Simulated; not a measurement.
**ThB (rocksalt): from the first guess to the electronic structure**

What volume does ThB (rocksalt) take, and is it a metal or an insulator at this level? The pressure is brought towards zero step by step, and the electronic structure follows. The cell was built by placing the elements on the sites of a structure type; the runs don't test whether it is the stable form.

Computed with an electronic-structure code (DFT r²SCAN, scalar-relativistic, plane waves, PAW (the target; the first runs use scalar-relativistic PBE), unless a step's input says otherwise).

## (1) The structure to begin with

The structure is cubic, space group Fm-3m (No. 225). The conventional cell has a = 5.529 Å, b = 5.529 Å, c = 5.529 Å, α = 90.00°, β = 90.00°, γ = 90.00°. Th (site symmetry m-3m) is surrounded by 6 B at 2.76 Å. B (site symmetry m-3m) has 6 Th at 2.76 Å as nearest neighbours.

Coordinates:

```cif
data_structure
_symmetry_space_group_name_H-M 'P 1'
_symmetry_Int_Tables_number 1
_cell_length_a 3.9098
_cell_length_b 3.9098
_cell_length_c 3.9098
_cell_angle_alpha 60.000
_cell_angle_beta 60.000
_cell_angle_gamma 60.000
_cell_volume 42.26
loop_
_atom_site_label
_atom_site_type_symbol
_atom_site_fract_x
_atom_site_fract_y
_atom_site_fract_z
_atom_site_occupancy
Th1 Th 0.50000 0.50000 0.50000 1
B1 B 0.00000 0.00000 0.00000 1
```

## (2) The first run (PBE, 6×6×6 mesh)

File input.yaml:

```yaml
crystal:
  lattice:
    - [0.0, 2.764660002, 2.764660002]
    - [2.764660002, 0.0, 2.764660002]
    - [2.764660002, 2.764660002, 0.0]
  atoms:
    - { symbol: Th, position: [0.5, 0.5, 0.5] }
    - { symbol: B, position: [0.0, 0.0, 0.0] }
basis:
  ecutwfc: 420
  ecutrho_ratio: 4
kpoints:
  mp_grid: { grid: [6, 6, 6] }
hamiltonian:
  xc: pbe
scf:
  occupations: { method: gaussian, width: 0.05 }
output:
  forces: true
  stress: true
  eigenvalues: true
```

Output, shortened:

```text
Warning: RAYON_NUM_THREADS=2 ignored (pool sized by the plan → 2); use --threads N
[...]
Pseudopotentials: kind: paw
Pseudopotential: Th, paw, valence charge 12, recommended cutoff 420 eV (normal), Th.paw
Pseudopotential: B, paw, valence charge 3, recommended cutoff 420 eV (normal), B.paw
Functional definition: PBE
[...]
Crystal: 2 atoms, lattice volume = 42.263 Å³
Basis set: ecut = 420 eV, 869 PW (Γ), exchange–correlation on 54×54×54 points (8 copies of the dense FFT grid, shifted against one another)
Bands: 12, of which v1, the nominal top of the filled ones, is band 8 counted from 1 (7 counted from 0)
Symmetry: 48 space group operations
Space group: Fm-3m (ITA 225), of the structure as read, at distance tolerance 3.5e-5 Å
k-points: 16 of 216
[...]
SCF iter   1: F=—  HF=-13389.398910 eV  |F-HF|=—  |Δ(HF+E_count)|=         —  Δρ=3.02e-3  dr2=2.86e-3  ethr=1.77e-3  ⟨swp⟩=4.0  Hψ=912  notcnv=0
[...]
SCF iter   6: F=-13389.399468 eV  HF=-13389.399468 eV  |F-HF|=1.25e-9  |Δ(HF+E_count)|=   2.27e-8  Δρ=1.64e-6  dr2=1.44e-9  ethr=2.24e-10  ⟨swp⟩=4.4  Hψ=830  notcnv=0
[...]
SCF converged after 6 iterations
Free energy (F): -13389.399468 eV
[...]
E sigma→0 (E₀):  -13389.397421 eV
Entropy (-TS):   -0.004094 eV (-2.047 meV/atom)
Fermi energy:    12.520735 eV
[...]
--- Forces (eV/Å), atoms counted from 1 ---
  atom   1  Th     0.00000000     0.00000000     0.00000000
  atom   2  B     -0.00000000     0.00000000     0.00000000
[...]
--- Stress (GPa, compression-positive) ---
       -2.007986      -0.000000      -0.000000
       -0.000000      -2.007986      -0.000000
       -0.000000      -0.000000      -2.007986
  P = ⅓ Tr σ = -2.0080 GPa (-20.080 kbar)
--- Band table (eV; the first three rows and the last of 16) ---
  k-point 0: bands = ["-26.0614", "-3.4798", "-3.4798", "-3.4798", "5.3686", "13.0374", "13.0374", "13.0374", "14.3118", "14.3118", "14.3118", "14.5139"]
[...]
```

Wall time 1.2 s (2 threads of an x86-64 CPU, shared host); peak memory 0.32 GiB.

Read off: volume 21.131 Å³/atom, pressure -2.01 GPa, a metal on this mesh.

## (3) Volume 20.848 Å³/atom (PBE, 6×6×6 mesh)

Changes to input.yaml since step 2:

```diff
@@ -2,5 +2,5 @@
   lattice:
-    - [0.0, 2.764660002, 2.764660002]
-    - [2.764660002, 0.0, 2.764660002]
-    - [2.764660002, 2.764660002, 0.0]
+    - [0.0, 2.7522680987, 2.7522680987]
+    - [2.7522680987, 0.0, 2.7522680987]
+    - [2.7522680987, 2.7522680987, 0.0]
   atoms:
```

Output, shortened:

```text
Warning: RAYON_NUM_THREADS=2 ignored (pool sized by the plan → 2); use --threads N
[...]
[... 4 set-up lines as earlier in the session ...]
[...]
Crystal: 2 atoms, lattice volume = 41.697 Å³
Basis set: ecut = 420 eV, 869 PW (Γ), exchange–correlation on 54×54×54 points (8 copies of the dense FFT grid, shifted against one another)
Bands: 12, of which v1, the nominal top of the filled ones, is band 8 counted from 1 (7 counted from 0)
[... 2 set-up lines as earlier in the session ...]
k-points: 16 of 216
[...]
SCF iter   1: F=—  HF=-13389.403896 eV  |F-HF|=—  |Δ(HF+E_count)|=         —  Δρ=3.05e-3  dr2=2.95e-3  ethr=1.77e-3  ⟨swp⟩=4.0  Hψ=909  notcnv=0
[...]
SCF iter   6: F=-13389.404477 eV  HF=-13389.404477 eV  |F-HF|=8.48e-10  |Δ(HF+E_count)|=   2.19e-8  Δρ=1.52e-6  dr2=1.01e-9  ethr=2.27e-10  ⟨swp⟩=4.2  Hψ=793  notcnv=0
[...]
SCF converged after 6 iterations
Free energy (F): -13389.404477 eV
[...]
E sigma→0 (E₀):  -13389.402849 eV
Entropy (-TS):   -0.003256 eV (-1.628 meV/atom)
Fermi energy:    12.737498 eV
[...]
--- Forces (eV/Å), atoms counted from 1 ---
  atom   1  Th     0.00000000    -0.00000000    -0.00000000
  atom   2  B     -0.00000000    -0.00000000    -0.00000000
[...]
--- Stress (GPa, compression-positive) ---
       -0.769733      -0.000000       0.000000
        0.000000      -0.769733       0.000000
        0.000000       0.000000      -0.769733
  P = ⅓ Tr σ = -0.7697 GPa (-7.697 kbar)
--- Band table (eV; the first three rows and the last of 16) ---
  k-point 0: bands = ["-25.8151", "-3.2248", "-3.2248", "-3.2248", "5.5400", "13.2288", "13.2288", "13.2288", "14.5166", "14.5166", "14.5166", "14.7221"]
[...]
```

Run time: 0.94 s. Hardware: 2 threads of an x86-64 CPU, shared host; peak memory 0.32 GiB.

This gives: volume 20.848 Å³/atom, pressure -0.77 GPa, a metal on this mesh.

## (4) Stepping to 20.683 Å³/atom (PBE, 6×6×6 mesh)

Changes to input.yaml since step 3:

```diff
@@ -2,5 +2,5 @@
   lattice:
-    - [0.0, 2.7522680987, 2.7522680987]
-    - [2.7522680987, 0.0, 2.7522680987]
-    - [2.7522680987, 2.7522680987, 0.0]
+    - [0.0, 2.7449535401, 2.7449535401]
+    - [2.7449535401, 0.0, 2.7449535401]
+    - [2.7449535401, 2.7449535401, 0.0]
   atoms:
```

Output, shortened:

```text
Warning: RAYON_NUM_THREADS=2 ignored (pool sized by the plan → 2); use --threads N
[...]
[... 4 set-up lines as earlier in the session ...]
[...]
Crystal: 2 atoms, lattice volume = 41.365 Å³
Basis set: ecut = 420 eV, 869 PW (Γ), exchange–correlation on 54×54×54 points (8 copies of the dense FFT grid, shifted against one another)
Bands: 12, of which v1, the nominal top of the filled ones, is band 8 counted from 1 (7 counted from 0)
[... 2 set-up lines as earlier in the session ...]
k-points: 16 of 216
[...]
SCF iter   1: F=—  HF=-13389.404630 eV  |F-HF|=—  |Δ(HF+E_count)|=         —  Δρ=3.05e-3  dr2=2.97e-3  ethr=1.77e-3  ⟨swp⟩=4.0  Hψ=909  notcnv=0
[...]
SCF iter   6: F=-13389.405190 eV  HF=-13389.405190 eV  |F-HF|=8.20e-10  |Δ(HF+E_count)|=   2.10e-8  Δρ=1.57e-6  dr2=1.00e-9  ethr=2.25e-10  ⟨swp⟩=4.2  Hψ=784  notcnv=0
[...]
SCF converged after 6 iterations
Free energy (F): -13389.405190 eV
[...]
E sigma→0 (E₀):  -13389.403664 eV
Entropy (-TS):   -0.003053 eV (-1.526 meV/atom)
Fermi energy:    12.870223 eV
[...]
--- Forces (eV/Å), atoms counted from 1 ---
  atom   1  Th     0.00000000    -0.00000000    -0.00000000
  atom   2  B     -0.00000000     0.00000000     0.00000000
[...]
--- Stress (GPa, compression-positive) ---
        0.064297      -0.000000       0.000000
       -0.000000       0.064297      -0.000000
       -0.000000       0.000000       0.064297
  P = ⅓ Tr σ = 0.0643 GPa (0.643 kbar)
--- Band table (eV; the first three rows and the last of 16) ---
  k-point 0: bands = ["-25.6696", "-3.0735", "-3.0735", "-3.0735", "5.6421", "13.3420", "13.3420", "13.3420", "14.6387", "14.6387", "14.6387", "14.8455"]
[...]
```

Run time: 0.92 s. Hardware: 2 threads of an x86-64 CPU, shared host; peak memory 0.32 GiB.

This gives: volume 20.683 Å³/atom, pressure 0.06 GPa, a metal on this mesh.

## (5) First run at r²SCAN

Changes to input.yaml since step 4:

```diff
@@ -9,8 +9,8 @@
 basis:
-  ecutwfc: 420
+  ecutwfc: 500
   ecutrho_ratio: 4
 kpoints:
-  mp_grid: { grid: [6, 6, 6] }
+  mp_grid: { grid: [10, 10, 10] }
 hamiltonian:
-  xc: pbe
+  xc: r2scan
 scf:
```

Output, shortened:

```text
Warning: RAYON_NUM_THREADS=2 ignored (pool sized by the plan → 2); use --threads N
[...]
[... 1 set-up line as earlier in the session ...]
Pseudopotential: Th, paw, valence charge 12, recommended cutoff 500 eV (meta_gga), Th.paw
Pseudopotential: B, paw, valence charge 3, recommended cutoff 500 eV (meta_gga), B.paw
Functional definition: r2SCAN
[...]
Crystal: 2 atoms, lattice volume = 41.365 Å³
Basis set: ecut = 500 eV, 1067 PW (Γ), exchange–correlation on 120×120×120 points (64 copies of the dense FFT grid, shifted against one another)
Bands: 12, of which v1, the nominal top of the filled ones, is band 8 counted from 1 (7 counted from 0)
[... 2 set-up lines as earlier in the session ...]
k-points: 47 of 1000
[...]
SCF iter   1: F=—  HF=-13400.964921 eV  |F-HF|=—  |Δ(HF+E_count)|=         —  Δρ=7.89e-3  dr2=3.33e-2  dr2_τ=5.94e-2  ethr=1.77e-3  ⟨swp⟩=4.0  Hψ=2728  notcnv=0
[...]
SCF iter   8: F=-13401.015432 eV  HF=-13401.015432 eV  |F-HF|=1.04e-10  |Δ(HF+E_count)|=   1.26e-8  Δρ=1.73e-6  dr2=1.62e-9  dr2_τ=3.75e-11  ethr=6.67e-10  ⟨swp⟩=7.3  Hψ=2608  notcnv=0
[...]
SCF converged after 8 iterations
Free energy (F): -13401.015432 eV
[...]
E sigma→0 (E₀):  -13401.013585 eV
Entropy (-TS):   -0.003694 eV (-1.847 meV/atom)
Fermi energy:    12.943086 eV
[...]
--- Forces (eV/Å), atoms counted from 1 ---
  atom   1  Th     0.00000000    -0.00000000     0.00000000
  atom   2  B     -0.00000000    -0.00000000    -0.00000000
[...]
--- Stress (GPa, compression-positive) ---
        1.699694      -0.000000       0.000000
       -0.000000       1.699694      -0.000000
        0.000000      -0.000000       1.699694
  P = ⅓ Tr σ = 1.6997 GPa (16.997 kbar)
--- Band table (eV; the first three rows and the last of 47) ---
  k-point 0: bands = ["-26.6731", "-3.6936", "-3.6936", "-3.6936", "5.2569", "13.4354", "13.4354", "13.4354", "14.9312", "14.9312", "14.9312", "15.2248"]
[...]
```

Run time: 3.2 s. Hardware: 2 threads of an x86-64 CPU, shared host; peak memory 0.48 GiB.

Read off: volume 20.683 Å³/atom, pressure 1.70 GPa, metallic.

## (6) Stepping to 20.917 Å³/atom

Changes to input.yaml since step 5:

```diff
@@ -2,5 +2,5 @@
   lattice:
-    - [0.0, 2.7449535401, 2.7449535401]
-    - [2.7449535401, 0.0, 2.7449535401]
-    - [2.7449535401, 2.7449535401, 0.0]
+    - [0.0, 2.7552825789, 2.7552825789]
+    - [2.7552825789, 0.0, 2.7552825789]
+    - [2.7552825789, 2.7552825789, 0.0]
   atoms:
```

Output, shortened:

```text
Warning: RAYON_NUM_THREADS=2 ignored (pool sized by the plan → 2); use --threads N
[...]
[... 4 set-up lines as earlier in the session ...]
[...]
Crystal: 2 atoms, lattice volume = 41.834 Å³
Basis set: ecut = 500 eV, 1067 PW (Γ), exchange–correlation on 120×120×120 points (64 copies of the dense FFT grid, shifted against one another)
Bands: 12, of which v1, the nominal top of the filled ones, is band 8 counted from 1 (7 counted from 0)
[... 2 set-up lines as earlier in the session ...]
k-points: 47 of 1000
[...]
SCF iter   1: F=—  HF=-13400.971109 eV  |F-HF|=—  |Δ(HF+E_count)|=         —  Δρ=7.90e-3  dr2=3.41e-2  dr2_τ=5.82e-2  ethr=1.77e-3  ⟨swp⟩=4.0  Hψ=2727  notcnv=0
[...]
SCF iter   7: F=-13401.018725 eV  HF=-13401.018725 eV  |F-HF|=1.22e-8  |Δ(HF+E_count)|=   1.07e-6  Δρ=1.12e-5  dr2=9.00e-8  dr2_τ=1.77e-9  ethr=6.67e-10  ⟨swp⟩=5.9  Hψ=2831  notcnv=0
[...]
SCF converged after 7 iterations
Free energy (F): -13401.018725 eV
[...]
E sigma→0 (E₀):  -13401.016809 eV
Entropy (-TS):   -0.003832 eV (-1.916 meV/atom)
Fermi energy:    12.759220 eV
[...]
--- Forces (eV/Å), atoms counted from 1 ---
  atom   1  Th     0.00000000    -0.00000000     0.00000000
  atom   2  B     -0.00000000     0.00000000     0.00000000
[...]
--- Stress (GPa, compression-positive) ---
        0.566604      -0.000000       0.000000
       -0.000000       0.566604      -0.000000
       -0.000000       0.000000       0.566604
  P = ⅓ Tr σ = 0.5666 GPa (5.666 kbar)
--- Band table (eV; the first three rows and the last of 47) ---
  k-point 0: bands = ["-26.8823", "-3.9101", "-3.9101", "-3.9101", "5.1109", "13.2760", "13.2760", "13.2760", "14.7593", "14.7593", "14.7593", "15.0491"]
[...]
```

Run time: 3.5 s. Hardware: 2 threads of an x86-64 CPU, shared host; peak memory 0.48 GiB.

Result: volume 20.917 Å³/atom, pressure 0.57 GPa, metallic.

## (7) Volume 21.040 Å³/atom

Changes to input.yaml since step 6:

```diff
@@ -2,5 +2,5 @@
   lattice:
-    - [0.0, 2.7552825789, 2.7552825789]
-    - [2.7552825789, 0.0, 2.7552825789]
-    - [2.7552825789, 2.7552825789, 0.0]
+    - [0.0, 2.7606662881, 2.7606662881]
+    - [2.7606662881, 0.0, 2.7606662881]
+    - [2.7606662881, 2.7606662881, 0.0]
   atoms:
```

Output, shortened:

```text
Warning: RAYON_NUM_THREADS=2 ignored (pool sized by the plan → 2); use --threads N
[...]
[... 4 set-up lines as earlier in the session ...]
[...]
Crystal: 2 atoms, lattice volume = 42.080 Å³
Basis set: ecut = 500 eV, 1067 PW (Γ), exchange–correlation on 120×120×120 points (64 copies of the dense FFT grid, shifted against one another)
Bands: 12, of which v1, the nominal top of the filled ones, is band 8 counted from 1 (7 counted from 0)
[... 2 set-up lines as earlier in the session ...]
k-points: 47 of 1000
[...]
SCF iter   1: F=—  HF=-13400.973036 eV  |F-HF|=—  |Δ(HF+E_count)|=         —  Δρ=7.89e-3  dr2=3.45e-2  dr2_τ=5.76e-2  ethr=1.77e-3  ⟨swp⟩=4.0  Hψ=2727  notcnv=0
[...]
SCF iter   7: F=-13401.019162 eV  HF=-13401.019162 eV  |F-HF|=7.49e-9  |Δ(HF+E_count)|=   1.06e-6  Δρ=1.04e-5  dr2=7.68e-8  dr2_τ=1.66e-9  ethr=6.67e-10  ⟨swp⟩=5.8  Hψ=2841  notcnv=0
[...]
SCF converged after 7 iterations
Free energy (F): -13401.019162 eV
[...]
E sigma→0 (E₀):  -13401.017227 eV
Entropy (-TS):   -0.003870 eV (-1.935 meV/atom)
Fermi energy:    12.665286 eV
[...]
--- Forces (eV/Å), atoms counted from 1 ---
  atom   1  Th     0.00000000    -0.00000000     0.00000000
  atom   2  B     -0.00000000     0.00000000     0.00000000
[...]
--- Stress (GPa, compression-positive) ---
        0.002714       0.000000       0.000000
       -0.000000       0.002714       0.000000
        0.000000       0.000000       0.002714
  P = ⅓ Tr σ = 0.0027 GPa (0.027 kbar)
--- Band table (eV; the first three rows and the last of 47) ---
  k-point 0: bands = ["-26.9907", "-4.0221", "-4.0221", "-4.0221", "5.0359", "13.1936", "13.1936", "13.1936", "14.6705", "14.6705", "14.6705", "14.9581"]
[...]
```

Wall time 3.3 s (2 threads of an x86-64 CPU, shared host); peak memory 0.48 GiB.

In short: volume 21.040 Å³/atom, pressure 0.00 GPa, no gap.

## (8) The volume search in one table

| step | level | mesh | relaxed | volume (Å³/atom) | pressure (GPa) |
| --- | --- | --- | --- | --- | --- |
| 2 | PBE | 6×6×6 | nothing | 21.131 | -2.01 |
| 3 | PBE | 6×6×6 | nothing | 20.848 | -0.77 |
| 4 | PBE | 6×6×6 | nothing | 20.683 | 0.06 |
| 5 | r²SCAN | 10×10×10 | nothing | 20.683 | 1.70 |
| 6 | r²SCAN | 10×10×10 | nothing | 20.917 | 0.57 |
| 7 | r²SCAN | 10×10×10 | nothing | 21.040 | 0.00 |

How the cell compares, before and after:

| cell as typed | before | after | change |
| --- | --- | --- | --- |
| a (Å) | 3.910 | 3.904 | -0.1 % |
| b (Å) | 3.910 | 3.904 | -0.1 % |
| c (Å) | 3.910 | 3.904 | -0.1 % |
| volume (Å³/atom) | 21.131 | 21.040 | -0.4 % |
| shortest distance (Å) | 2.765 | 2.761 | -0.1 % |
| space group | Fm-3m | Fm-3m | same |

## (9) A single point with the electronic structure

Changes to input.yaml since step 7:

```diff
@@ -13,2 +13,7 @@
   mp_grid: { grid: [10, 10, 10] }
+  band_path:
+    path:
+      - [[0.0, 0.0, 0.0], [0.5, 0.0, 0.5], [0.625, 0.25, 0.625]]
+      - [[0.375, 0.375, 0.75], [0.0, 0.0, 0.0], [0.5, 0.5, 0.5], [0.5, 0.25, 0.75], [0.5, 0.0, 0.5]]
+    npoints: 14
 hamiltonian:
@@ -17,2 +22,3 @@
   occupations: { method: gaussian, width: 0.05 }
+  n_extra_bands: 12
 output:
@@ -21 +27,5 @@
   eigenvalues: true
+  populations: true
+  hubbard: { sites: [{ species: Th, l: f }] }
+  dos: { projected: true, de: 0.02, nscf_kmesh: { grid: [15, 15, 15] } }
+  bader: true
```

Output, shortened:

```text
Warning: RAYON_NUM_THREADS=2 ignored (pool sized by the plan → 2); use --threads N
Th: projections on atomic orbitals take those of the free atom [Xe 4f14 5d10] 5f0 6s2 6p6 6d2 7s2, of charge +0.00 (hamiltonian.pseudopotentials.projection_atoms); the dataset's partial waves leave at most 9.8e-5 of an orbital's norm unspanned inside its sphere
scf.n_extra_bands = 12 over 8 filled bands (N_el = 15.0): the run solves 20 bands
[...]
[... 4 set-up lines as earlier in the session ...]
[...]
Crystal: 2 atoms, lattice volume = 42.080 Å³
Basis set: ecut = 500 eV, 1067 PW (Γ), exchange–correlation on 120×120×120 points (64 copies of the dense FFT grid, shifted against one another)
[...]
  P = ⅓ Tr σ = 0.0027 GPa (0.027 kbar)
--- Band table (eV; the first three rows and the last of 47) ---
  k-point 0: bands = ["-26.9907", "-4.0221", "-4.0221", "-4.0221", "5.0359", "13.1936", "13.1936", "13.1936", "14.6705", "14.6705", "14.6705", "14.9581", "16.6295", "16.6295", "16.9893", "16.9893", "16.9893", "19.4490", "19.4490", "19.4490"]
[...]
--- Löwdin populations: 2 sites ---
  site symbol       q [e]
     0     Th     11.4859
     1      B      3.4930
  spilling = 0.001406 (of n_electrons = 15.000000)
--- Bader charges: 2 sites ---
  site symbol  charge [e]  shift [e]
     0     Th      1.6088     0.0000
     1      B     -1.6088     0.0000
  estimated error of the sums over rays = 4.4e-4 e
--- Occupation matrices: 1 shell (Löwdin-built; ε = 2.00e-2, provisional) ---
  Th0 f_5F: site group Oh (m-3m)
  Th0 f_5F -      Tr n = 0.1937  λ = 0.015 0.018 0.018 0.018 0.042 0.042 0.042  [4× z(x2-y2) 0.25 (T2u 0.75) T2u(0.75) | 3× z3 0.33 (T1u 1.00) T1u(1.00)]
  Tr n, λ and their labels are of the run-group-symmetrised matrices; stabiliser: 96 of 96 elements of G0×{1,Θ} (closed), max defect 1.9e-16 at τ = 4.2e-3
```

Wall time 16 s (2 threads of an x86-64 CPU, shared host); peak memory 0.49 GiB.

This gives: volume 21.040 Å³/atom, pressure 0.00 GPa, a metal on this mesh.

Levels next to the Fermi level at the named points, in eV from the Fermi level:

| point | filled | empty |
| --- | --- | --- |
| Γ | -7.63 | 0.53 0.53 0.53 |
| X | -6.79 -0.83 | 0.95 0.95 1.20 |
| U | -5.98 -1.14 -0.08 | 0.56 1.21 3.15 |
| K | -5.98 -1.14 -0.08 | 0.56 1.21 3.15 |
| L | -3.46 -1.36 -1.36 | 2.58 3.06 3.06 |
| W | -5.81 -1.38 | 0.09 0.09 2.31 |

Where fewer filled levels are listed, the next ones belong to bands that lie wholly more than 9 eV under the Fermi level.

Bands that cross the Fermi level on the path (counted from 0), with the number of crossings: 5: 3, 6: 8, 7: 4.

Counts of states by energy window, in eV from the Fermi level:

| from | to | total | Th 5f | Th 6d | B 2p | B 2s |
| --- | --- | --- | --- | --- | --- | --- |
| -7 | -6 | 0.48 | 0.00 | 0.15 | 0.01 | 0.19 |
| -6 | -5 | 1.19 | 0.04 | 0.37 | 0.02 | 0.56 |
| -5 | -4 | 0.31 | 0.02 | 0.06 | 0.01 | 0.17 |
| -4 | -3 | 0.04 | 0.00 | 0.02 | 0.01 | 0.00 |
| -3 | -2 | 0.69 | 0.03 | 0.25 | 0.26 | 0.02 |
| -2 | -1 | 1.17 | 0.08 | 0.42 | 0.51 | 0.02 |
| -1 | 0 | 2.98 | 0.21 | 1.38 | 1.20 | 0.05 |
| 0 | 1 | 1.26 | 0.21 | 0.34 | 0.61 | 0.01 |
| 1 | 2 | 1.23 | 0.57 | 0.36 | 0.25 | 0.01 |
| 2 | 3 | 1.99 | 1.31 | 0.55 | 0.08 | 0.00 |
| 3 | 4 | 6.65 | 6.06 | 0.46 | 0.05 | 0.01 |
| 4 | 5 | 4.20 | 3.77 | 0.35 | 0.05 | 0.01 |
| 5 | 6 | 1.83 | 0.78 | 0.79 | 0.20 | 0.03 |

## (10) What came out

```
                 quantity                                                                      value
              space group                                                            Fm-3m (No. 225)
        conventional cell  a = 5.521 Å, b = 5.521 Å, c = 5.521 Å, α = 90.00°, β = 90.00°, γ = 90.00°
                   volume                                                             21.040 Å³/atom
                 pressure                                                                   0.00 GPa
                      gap                                                               none (metal)
states at the Fermi level                                                        2.3 per eV per cell
            Bader charges                                                        Th +1.61; B -1.61 e
```

What this shows: Over the 6 runs shown the cell moved from 21.13 to 21.04 Å³/atom, a change of -0.4 %, where the pressure is zero within 0.01 GPa. r²SCAN puts the volume about 2 % above the PBE estimate, which also had a coarser mesh. It comes out metallic; the largest share of the states at the Fermi level is B 2p (43 % of the projected weight, then Th 6d with 39 %). The Bader partition leaves Th most positive, at +1.61 e. Spin–orbit coupling, which matters for such heavy elements, is left out.
